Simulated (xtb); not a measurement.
# CH4BFO (SMILES COBF) at GFN1-xTB

We compute a geometry optimisation of CH4BFO. 

Program for the calculation: xtb 6.7.1.

3 further runs of the same task are left out: 3 set aside as unsound or not needed.

## 1. Starting point

The species is CH4BFO (8 atoms), meant as a singlet with charge 0. SMILES: `COBF`. All atoms were displaced at random from a relaxed shape. The run starts from this shape.

Bond lengths: C1–O2 1.367 Å, O2–B3 1.496 Å, B3–F4 1.457 Å, C1–H5 0.991 Å, C1–H6 1.009 Å, C1–H7 1.243 Å, B3–H8 0.989 Å. Angles: C1–O2–B3 117.3°, O2–B3–F4 97.6°, O2–C1–H5 110.8°, O2–C1–H6 113.2°, O2–C1–H7 110.8°, O2–B3–H8 130.7°, F4–B3–H8 129.0°, H5–C1–H6 107.5°, H5–C1–H7 115.9°, H6–C1–H7 98.1°.

## 2. A geometry optimisation at GFN1-xTB

Contents of xtb.inp:

```
$chrg 0
$spin 0
$end
```

Contents of start.xyz:

```xyz
8
CH4BFO
C     -0.15658000     1.04088000    -0.05070000
O     -0.01165000    -0.17139000    -0.66554000
B      0.28613000    -1.35188000     0.20417000
F      0.45216000    -2.33692000    -0.85699000
H     -0.26878000     0.92740000     0.92773000
H     -0.94874000     1.56597000    -0.38844000
H      0.73884000     1.82695000    -0.40617000
H      0.12985000    -1.49685000     1.16996000
```

On the command line:

```console
$ xtb start.xyz --gfn 1 -I xtb.inp --opt loose -P 1 > run.log
```

Output:

```text
* xtb version 6.7.1
[...]
          :  # basis functions                  24          :
[...]
          :  # electrons                        24          :
[...]
          :  Hamiltonian                  GFN1-xTB          :
[...]
          :  net charge                          0          :
          :  unpaired electrons                  0          :
[...]
   *** convergence criteria satisfied after 11 iterations ***
[...]
   *** GEOMETRY OPTIMIZATION CONVERGED AFTER 6 ITERATIONS ***
[...]
   *** convergence criteria satisfied after 3 iterations ***
[...]
         ::                     SUMMARY                     ::
         :::::::::::::::::::::::::::::::::::::::::::::::::::::
         :: total energy             -15.586615308484 Eh    ::
         :: gradient norm              0.003856052568 Eh/a0 ::
         :: HOMO-LUMO gap              7.160756649812 eV    ::
         ::.................................................::
         :: SCC energy               -15.691804274952 Eh    ::
         :: -> electrostatic           0.053673404717 Eh    ::
         :: repulsion energy           0.106692659509 Eh    ::
         :: dispersion energy         -0.001503693042 Eh    ::
         :: halogen bond corr.         0.000000000000 Eh    ::
         :: add. restraining           0.000000000000 Eh    ::
         :: total charge               0.000000000000 e     ::
         :::::::::::::::::::::::::::::::::::::::::::::::::::::
[...]
        12        2.0000           -0.4676048             -12.7242 (HOMO)
        13                         -0.2044518              -5.5634 (LUMO)
[...]
     #   Z sym  total        # sym  WBO       # sym  WBO       # sym  WBO
 ---------------------------------------------------------------------------
     1   6 C    3.904 --     6 H    0.982     5 H    0.982     7 H    0.982
                             2 O    0.933
     2   8 O    2.232 --     3 B    1.194     1 C    0.933
     3   5 B    3.179 --     2 O    1.194     4 F    1.016     8 H    0.933
     4   9 F    1.107 --     3 B    1.016
     5   1 H    1.008 --     1 C    0.982
     6   1 H    1.014 --     1 C    0.982
     7   1 H    1.014 --     1 C    0.982
     8   1 H    0.993 --     3 B    0.933
 ---------------------------------------------------------------------------
[...]
          | TOTAL ENERGY              -15.586615308484 Eh   |
          | GRADIENT NORM               0.003856052568 Eh/α |
          | HOMO-LUMO GAP               7.160756649812 eV   |
           -------------------------------------------------
[...]
```

Standard error:

```text
normal termination of xtb
```

It also wrote xtbopt.xyz:

```text
8
 energy: -15.586615308484 gnorm: 0.003856052568 xtb: 6.7.1
C           -0.13258493597386        1.09196404313255       -0.06240510350080
O            0.06405430952523       -0.16837322004794       -0.66199009396379
B            0.22334956890120       -1.32887478845509       -0.00450482114962
F            0.41903981602265       -2.41083290300402       -0.76543043748981
H           -0.25233777687906        1.00604438186420        1.02572895606601
H           -1.03204043210118        1.54998462918866       -0.48742354365633
H            0.72160904862906        1.73535859910873       -0.28217309799603
H            0.21014040187597       -1.47111074178709        1.17221814169036
```

Run time: 0.05 s. Hardware: 1 thread of Intel Xeon 6975P-C (Granite Rapids), shared host.

Step by step:

```tsv
step	energy from the first frame kept (eV)
0	0.0000
1	-1.7511
2	-2.1397
3	-2.1582
4	-2.1631
5	-2.1640
```

After the run. Bond lengths: C1–O2 1.409 Å, O2–B3 1.343 Å, B3–F4 1.337 Å, C1–H5 1.098 Å, C1–H6 1.095 Å, C1–H7 1.092 Å, B3–H8 1.185 Å. Angles: C1–O2–B3 125.5°, O2–B3–F4 116.0°, O2–C1–H5 111.5°, O2–C1–H6 108.9°, O2–C1–H7 109.4°, O2–B3–H8 126.0°, F4–B3–H8 118.0°, H5–C1–H6 109.1°, H5–C1–H7 109.3°, H6–C1–H7 108.5°.

## 3. Outcome

Level: GFN1-xTB.

```
               quantity         value
total energy at the end  -15.58662 Eh
          dipole moment        3.31 D
            HOMO energy     -12.72 eV
            LUMO energy      -5.56 eV
          HOMO–LUMO gap       7.16 eV
      dispersion energy  -3.95 kJ/mol
```

**Reading.** At the final geometry: Bond lengths: C1–O2 1.409 Å, O2–B3 1.343 Å, B3–F4 1.337 Å, C1–H5 1.098 Å, C1–H6 1.095 Å, C1–H7 1.092 Å, B3–H8 1.185 Å. Angles: C1–O2–B3 125.5°, O2–B3–F4 116.0°, O2–C1–H5 111.5°, O2–C1–H6 108.9°, O2–C1–H7 109.4°, O2–B3–H8 126.0°, F4–B3–H8 118.0°, H5–C1–H6 109.1°, H5–C1–H7 109.3°, H6–C1–H7 108.5°. The optimisation took 6 steps and changed the energy by -2.164 eV.
